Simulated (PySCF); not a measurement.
# CH₄BF₂OP: core binding energies at several levels of theory, part 2 of 4

PySCF 2.14.0. Atoms count from 0. Earlier steps stand in the parts before.

## Step 5: Core-electron binding energies: PBE0, X2C

What the job is given:

```
{"job": {"kind": "xps", "xc": "PBE0"}, "charge": 0, "multiplicity": 1}
F     -2.534910    -0.518855     0.529642
C     -1.360275     0.033604     0.841384
F     -1.221719     1.139786     0.091027
O     -0.378877    -0.875966     0.598869
B      0.688171    -0.839308    -0.250440
P      1.189881     0.558153    -1.453666
H     -1.360070     0.320572     1.905941
H      1.306055    -1.876337    -0.298921
H      1.128319     1.702275    -0.614702
H      2.592641     0.335724    -1.366203
```

With the program's defaults for keys left out, this is: delta-SCF UKS PBE0, pcX-2 on the ionised atom, pcseg-1 elsewhere, spin-free X2C.

The log of the run:

```text
ground state, core basis on atom 0 (F), 139 functions
  cycle   1  E = -682.02833532  |g| = 8.09e-01
  cycle   2  E = -681.92941787  |g| = 1.15e+00
  cycle   3  E = -682.14141841  |g| = 5.50e-02
  cycle   4  E = -682.14176702  |g| = 3.82e-02
  cycle   5  E = -682.14204347  |g| = 9.48e-03
  cycle   6  E = -682.14205786  |g| = 2.00e-03
  cycle   7  E = -682.14205898  |g| = 4.85e-04
  E(ground) = -682.14219583 Eh
hole in F 1s of atom 0
  cycle   1  E = -655.78100921  |g| = 2.59e+00
  cycle   2  E = -654.54608988  |g| = 2.46e+00
  cycle   3  E = -656.29393526  |g| = 8.45e-01
  cycle   4  E = -656.65020813  |g| = 2.72e-01
  cycle   5  E = -656.66475373  |g| = 1.65e-01
  cycle   6  E = -656.67342118  |g| = 4.44e-02
  cycle   7  E = -656.67407625  |g| = 8.71e-03
  cycle   8  E = -656.67410278  |g| = 3.63e-03
  cycle   9  E = -656.67410904  |g| = 4.24e-04
  E(ion) = -656.67436137 Eh   <S^2> = 0.7555   hole on atom = 1.000   binding energy = 693.015 eV
ground state, core basis on atom 1 (C), 139 functions
  cycle   1  E = -682.10014123  |g| = 1.01e-01
  cycle   2  E = -682.09904871  |g| = 1.18e-01
  cycle   3  E = -682.10119679  |g| = 1.42e-02
  cycle   4  E = -682.10122256  |g| = 5.65e-03
  cycle   5  E = -682.10122831  |g| = 4.71e-04
  E(ground) = -682.10100738 Eh
hole in C 1s of atom 1
  cycle   1  E = -670.64780808  |g| = 1.50e+00
  cycle   2  E = -667.00516459  |g| = 2.95e+00
  cycle   3  E = -671.00340052  |g| = 5.63e-01
  cycle   4  E = -671.14423710  |g| = 2.90e-01
  cycle   5  E = -671.16926949  |g| = 1.16e-01
  cycle   6  E = -671.17341671  |g| = 3.26e-02
  cycle   7  E = -671.17381166  |g| = 1.04e-02
  cycle   8  E = -671.17384992  |g| = 3.08e-03
  cycle   9  E = -671.17385761  |g| = 1.30e-03
  cycle  10  E = -671.17385937  |g| = 1.01e-03
  cycle  11  E = -671.17385938  |g| = 3.03e-04
  E(ion) = -671.17369930 Eh   <S^2> = 0.7663   hole on atom = 1.000   binding energy = 297.347 eV
ground state, core basis on atom 3 (O), 139 functions
  cycle   1  E = -682.12064644  |g| = 9.22e-02
  cycle   2  E = -682.12045226  |g| = 4.63e-02
  cycle   3  E = -682.12048576  |g| = 4.46e-02
  cycle   4  E = -682.12081405  |g| = 2.86e-03
  cycle   5  E = -682.12081855  |g| = 5.74e-04
  cycle   6  E = -682.12081730  |g| = 1.23e-04
  E(ground) = -682.12072100 Eh
hole in O 1s of atom 3
  cycle   1  E = -661.48397051  |g| = 2.24e+00
  cycle   2  E = -660.98854103  |g| = 2.19e+00
  cycle   3  E = -662.20431677  |g| = 4.68e-01
  cycle   4  E = -662.25870740  |g| = 2.97e-01
  cycle   5  E = -662.30327973  |g| = 3.66e-02
  cycle   6  E = -662.30378703  |g| = 7.10e-03
  cycle   7  E = -662.30380866  |g| = 2.82e-03
  cycle   8  E = -662.30381199  |g| = 1.33e-03
  cycle   9  E = -662.30381263  |g| = 2.67e-04
  E(ion) = -662.30370376 Eh   <S^2> = 0.7579   hole on atom = 1.000   binding energy = 539.249 eV
ground state, core basis on atom 4 (B), 139 functions
  cycle   1  E = -682.08691994  |g| = 7.89e-02
  cycle   2  E = -682.08579958  |g| = 1.02e-01
  cycle   3  E = -682.08765448  |g| = 1.35e-02
  cycle   4  E = -682.08768234  |g| = 5.61e-03
  cycle   5  E = -682.08768966  |g| = 3.87e-04
  E(ground) = -682.08764199 Eh
hole in B 1s of atom 4
  cycle   1  E = -674.43295024  |g| = 1.17e+00
  cycle   2  E = -673.27668148  |g| = 1.67e+00
  cycle   3  E = -674.70310728  |g| = 4.66e-01
  cycle   4  E = -674.81556911  |g| = 2.79e-01
  cycle   5  E = -674.84954207  |g| = 1.08e-01
  cycle   6  E = -674.85386818  |g| = 1.71e-02
  cycle   7  E = -674.85412674  |g| = 5.24e-03
  cycle   8  E = -674.85418087  |g| = 3.24e-03
  cycle   9  E = -674.85422236  |g| = 2.49e-03
  cycle  10  E = -674.85425229  |g| = 1.61e-03
  cycle  11  E = -674.85426174  |g| = 8.90e-04
  cycle  12  E = -674.85426305  |g| = 3.20e-04
  E(ion) = -674.85420180 Eh   <S^2> = 0.8082   hole on atom = 1.000   binding energy = 196.832 eV
ground state, core basis on atom 5 (P), 150 functions
  cycle   1  E = -682.18559860  |g| = 2.42e-01
  cycle   2  E = -682.18566793  |g| = 2.54e-02
  cycle   3  E = -682.18565085  |g| = 2.13e-02
  cycle   4  E = -682.18571389  |g| = 7.84e-03
  cycle   5  E = -682.18572448  |g| = 6.49e-04
  cycle   6  E = -682.18572465  |g| = 1.51e-04
  E(ground) = -682.18550410 Eh
hole in P 1s of atom 5
  cycle   1  E = -602.12736809  |g| = 4.76e+00
  cycle   2  E = -602.64928388  |g| = 1.92e+00
  cycle   3  E = -603.10810178  |g| = 5.76e-01
  cycle   4  E = -603.22727959  |g| = 2.89e-01
  cycle   5  E = -603.25863387  |g| = 1.01e-01
  cycle   6  E = -603.26266805  |g| = 1.04e-02
  cycle   7  E = -603.26271631  |g| = 4.86e-03
  cycle   8  E = -603.26272651  |g| = 1.03e-03
  cycle   9  E = -603.26272659  |g| = 2.79e-04
  E(ion) = -603.26245839 Eh   <S^2> = 0.7518   hole on atom = 1.000   binding energy = 2147.605 eV
hole in P 2p of atom 5
  cycle   1  E = -676.80070647  |g| = 1.36e+00
  cycle   2  E = -676.88969727  |g| = 9.77e-01
  cycle   3  E = -677.15759260  |g| = 1.96e-01
  cycle   4  E = -677.16936246  |g| = 1.25e-01
  cycle   5  E = -677.17480735  |g| = 2.61e-02
  cycle   6  E = -677.17512657  |g| = 4.64e-03
  cycle   7  E = -677.17513551  |g| = 1.38e-03
  cycle   8  E = -677.17513568  |g| = 5.35e-04
  cycle   9  E = -677.17513686  |g| = 1.49e-04
  E(ion) = -677.17484383 Eh   <S^2> = 0.7527   hole on atom = 1.002   binding energy = 136.347 eV
  2p3/2 = 136.111 eV   2p1/2 = 136.993 eV
```

Run time: 54 s. Hardware: 1 thread of Arm Neoverse N1, shared host; peak memory 0.63 GiB.

Binding energies by hole, beside the orbital energy of the ground state; the difference holds orbital relaxation and, for a density functional, its self-interaction error:

```csv
hole,stands for,environment,ΔSCF (eV; 2p as the shell's mean),−ε (eV),⟨S²⟩
F1s on F0,"F0, F2",fluorine of a CF2 group,693.02,675.5,0.756
C1s on C1,C1,sp3 CH bonded to 2 F and O,297.35,284.7,0.766
O1s on O3,O3,"oxygen bonded to C, B",539.25,524.7,0.758
B1s on B4,B4,"boron bonded to O, P, H",196.83,186.2,0.808
P1s on P5,P5,"phosphorus bonded to B, 2 H",2147.61,2106.3,0.752
P2p on P5,P5,"phosphorus bonded to B, 2 H",136.40,128.9,0.753
```

Each hole run stands for the others of its class of like atoms.

With the spin-orbit splitting: P5 2p3/2 136.11, 2p1/2 136.99 eV. The table gives each 2p level as the mean over the whole 2p shell (two parts 2p3/2, one part 2p1/2), which differs a little from the single hole in the log.

## Step 6: Core-electron binding energies: PBE, X2C

Settings changed since step 5:

```diff
@@ -1,2 +1,2 @@
-{"job": {"kind": "xps", "xc": "PBE0"}, "charge": 0, "multiplicity": 1}
+{"job": {"kind": "xps", "xc": "PBE"}, "charge": 0, "multiplicity": 1}
 F     -2.534910    -0.518855     0.529642
```

Level: delta-SCF UKS PBE, pcX-2 on the ionised atom, pcseg-1 elsewhere, spin-free X2C.

The log of the run:

```text
ground state, core basis on atom 0 (F), 139 functions
  cycle   1  E = -681.99339671  |g| = 8.37e-01
  cycle   2  E = -681.67941054  |g| = 1.61e+00
  cycle   3  E = -682.10825431  |g| = 1.44e-01
  cycle   4  E = -682.11154210  |g| = 8.79e-02
  cycle   5  E = -682.11290861  |g| = 1.73e-02
  cycle   6  E = -682.11297331  |g| = 5.75e-03
  cycle   7  E = -682.11298179  |g| = 1.80e-03
  cycle   8  E = -682.11297917  |g| = 4.64e-04
  E(ground) = -682.11309682 Eh
hole in F 1s of atom 0
  cycle   1  E = -655.75955780  |g| = 2.61e+00
  cycle   2  E = -653.82456605  |g| = 2.78e+00
  cycle   3  E = -655.92656881  |g| = 1.15e+00
  cycle   4  E = -656.57033032  |g| = 5.08e-01
  cycle   5  E = -656.60661481  |g| = 3.75e-01
  cycle   6  E = -656.65389036  |g| = 9.46e-02
  cycle   7  E = -656.65710859  |g| = 2.52e-02
  cycle   8  E = -656.65755854  |g| = 6.85e-03
  cycle   9  E = -656.65758996  |g| = 1.28e-03
  cycle  10  E = -656.65759149  |g| = 2.34e-04
  E(ion) = -656.65787195 Eh   <S^2> = 0.7546   hole on atom = 1.000   binding energy = 692.672 eV
ground state, core basis on atom 1 (C), 139 functions
  cycle   1  E = -682.07097250  |g| = 1.11e-01
  cycle   2  E = -682.06798342  |g| = 1.60e-01
  cycle   3  E = -682.07200661  |g| = 2.81e-02
  cycle   4  E = -682.07209116  |g| = 1.57e-02
  cycle   5  E = -682.07213416  |g| = 1.73e-03
  cycle   6  E = -682.07213540  |g| = 5.75e-04
  cycle   7  E = -682.07213443  |g| = 1.55e-04
  E(ground) = -682.07183394 Eh
hole in C 1s of atom 1
  cycle   1  E = -670.64193737  |g| = 1.52e+00
  cycle   2  E = -660.36747520  |g| = 4.14e+00
  cycle   3  E = -670.66213333  |g| = 1.02e+00
  cycle   4  E = -671.00912235  |g| = 6.98e-01
  cycle   5  E = -671.14151690  |g| = 2.56e-01
  cycle   6  E = -671.16617886  |g| = 1.37e-01
  cycle   7  E = -671.17283930  |g| = 3.09e-02
  cycle   8  E = -671.17316027  |g| = 1.26e-02
  cycle   9  E = -671.17326776  |g| = 4.07e-03
  cycle  10  E = -671.17328064  |g| = 1.06e-03
  cycle  11  E = -671.17328193  |g| = 3.91e-04
  E(ion) = -671.17305644 Eh   <S^2> = 0.7638   hole on atom = 1.000   binding energy = 296.571 eV
ground state, core basis on atom 3 (O), 139 functions
  cycle   1  E = -682.09097294  |g| = 1.16e-01
  cycle   2  E = -682.08989599  |g| = 8.80e-02
  cycle   3  E = -682.08988870  |g| = 8.83e-02
  cycle   4  E = -682.09124834  |g| = 8.88e-03
  cycle   5  E = -682.09125848  |g| = 1.38e-03
  cycle   6  E = -682.09126071  |g| = 3.11e-04
  E(ground) = -682.09111098 Eh
hole in O 1s of atom 3
  cycle   1  E = -661.46492246  |g| = 2.26e+00
  cycle   2  E = -659.79353725  |g| = 2.79e+00
  cycle   3  E = -661.93010105  |g| = 8.02e-01
  cycle   4  E = -662.04037589  |g| = 6.52e-01
  cycle   5  E = -662.27899765  |g| = 1.18e-01
  cycle   6  E = -662.28103515  |g| = 1.03e-01
  cycle   7  E = -662.28829646  |g| = 1.61e-02
  cycle   8  E = -662.28838834  |g| = 3.90e-03
  cycle   9  E = -662.28839721  |g| = 6.26e-04
  cycle  10  E = -662.28839622  |g| = 2.61e-04
  E(ion) = -662.28823524 Eh   <S^2> = 0.7564   hole on atom = 1.000   binding energy = 538.864 eV
ground state, core basis on atom 4 (B), 139 functions
  cycle   1  E = -682.05819517  |g| = 9.07e-02
  cycle   2  E = -682.05467842  |g| = 1.55e-01
  cycle   3  E = -682.05901220  |g| = 2.54e-02
  cycle   4  E = -682.05908665  |g| = 1.40e-02
  cycle   5  E = -682.05913739  |g| = 9.50e-04
  cycle   6  E = -682.05913724  |g| = 2.46e-04
  E(ground) = -682.05904429 Eh
hole in B 1s of atom 4
  cycle   1  E = -674.42047639  |g| = 1.18e+00
  cycle   2  E = -672.48970224  |g| = 2.05e+00
  cycle   3  E = -674.61989357  |g| = 5.82e-01
  cycle   4  E = -674.64216718  |g| = 6.19e-01
  cycle   5  E = -674.84317033  |g| = 1.17e-01
  cycle   6  E = -674.84621979  |g| = 6.31e-02
  cycle   7  E = -674.84849427  |g| = 1.65e-02
  cycle   8  E = -674.84868379  |g| = 4.47e-03
  cycle   9  E = -674.84869447  |g| = 2.03e-03
  cycle  10  E = -674.84869860  |g| = 1.03e-03
  cycle  11  E = -674.84869982  |g| = 5.60e-04
  cycle  12  E = -674.84870005  |g| = 3.72e-04
  E(ion) = -674.84858825 Eh   <S^2> = 0.7962   hole on atom = 1.000   binding energy = 196.207 eV
ground state, core basis on atom 5 (P), 150 functions
  cycle   1  E = -682.15793218  |g| = 3.10e-01
  cycle   2  E = -682.15795974  |g| = 4.29e-02
  cycle   3  E = -682.15767547  |g| = 5.04e-02
  cycle   4  E = -682.15808073  |g| = 2.07e-02
  cycle   5  E = -682.15815738  |g| = 3.08e-03
  cycle   6  E = -682.15816072  |g| = 6.86e-04
  cycle   7  E = -682.15816049  |g| = 1.54e-04
  E(ground) = -682.15783358 Eh
hole in P 1s of atom 5
  cycle   1  E = -602.13704170  |g| = 4.79e+00
  cycle   2  E = -601.92392422  |g| = 2.47e+00
  cycle   3  E = -602.17778426  |g| = 1.37e+00
  cycle   4  E = -603.12238741  |g| = 5.87e-01
  cycle   5  E = -603.23258545  |g| = 3.57e-01
  cycle   6  E = -603.27666708  |g| = 1.05e-01
  cycle   7  E = -603.28081116  |g| = 4.24e-02
  cycle   8  E = -603.28174203  |g| = 7.26e-03
  cycle   9  E = -603.28176839  |g| = 1.87e-03
  cycle  10  E = -603.28176901  |g| = 1.11e-03
  cycle  11  E = -603.28177008  |g| = 1.54e-04
  E(ion) = -603.28138563 Eh   <S^2> = 0.7513   hole on atom = 1.000   binding energy = 2146.337 eV
hole in P 2p of atom 5
  cycle   1  E = -676.78407001  |g| = 1.37e+00
  cycle   2  E = -676.51139526  |g| = 1.35e+00
  cycle   3  E = -677.05923855  |g| = 4.69e-01
  cycle   4  E = -677.14001340  |g| = 2.43e-01
  cycle   5  E = -677.15890246  |g| = 8.11e-02
  cycle   6  E = -677.16186751  |g| = 2.06e-02
  cycle   7  E = -677.16202625  |g| = 4.91e-03
  cycle   8  E = -677.16203329  |g| = 1.48e-03
  cycle   9  E = -677.16203567  |g| = 3.47e-04
  E(ion) = -677.16162072 Eh   <S^2> = 0.7516   hole on atom = 1.002   binding energy = 135.954 eV
  2p3/2 = 135.727 eV   2p1/2 = 136.619 eV
```

Run time: 28 s. Hardware: 1 thread of Arm Neoverse N1, shared host; peak memory 0.55 GiB.

Binding energies by hole, beside the orbital energy of the ground state; the difference holds orbital relaxation and, for a density functional, its self-interaction error:

```
     hole  stands for                  environment  ΔSCF (eV; 2p as the shell's mean)  −ε (eV)   ⟨S²⟩
F1s on F0      F0, F2      fluorine of a CF2 group                             692.67    661.5  0.755
C1s on C1          C1   sp3 CH bonded to 2 F and O                             296.57    275.2  0.764
O1s on O3          O3        oxygen bonded to C, B                             538.86    512.3  0.756
B1s on B4          B4      boron bonded to O, P, H                             196.21    178.5  0.796
P1s on P5          P5  phosphorus bonded to B, 2 H                            2146.34   2081.3  0.751
P2p on P5          P5  phosphorus bonded to B, 2 H                             136.02    122.8  0.752
```

Each hole run stands for the others of its class of like atoms.

With the spin-orbit splitting: P5 2p3/2 135.73, 2p1/2 136.62 eV. The table gives each 2p level as the mean over the whole 2p shell (two parts 2p3/2, one part 2p1/2), which differs a little from the single hole in the log.

[end of part 2 of 4]
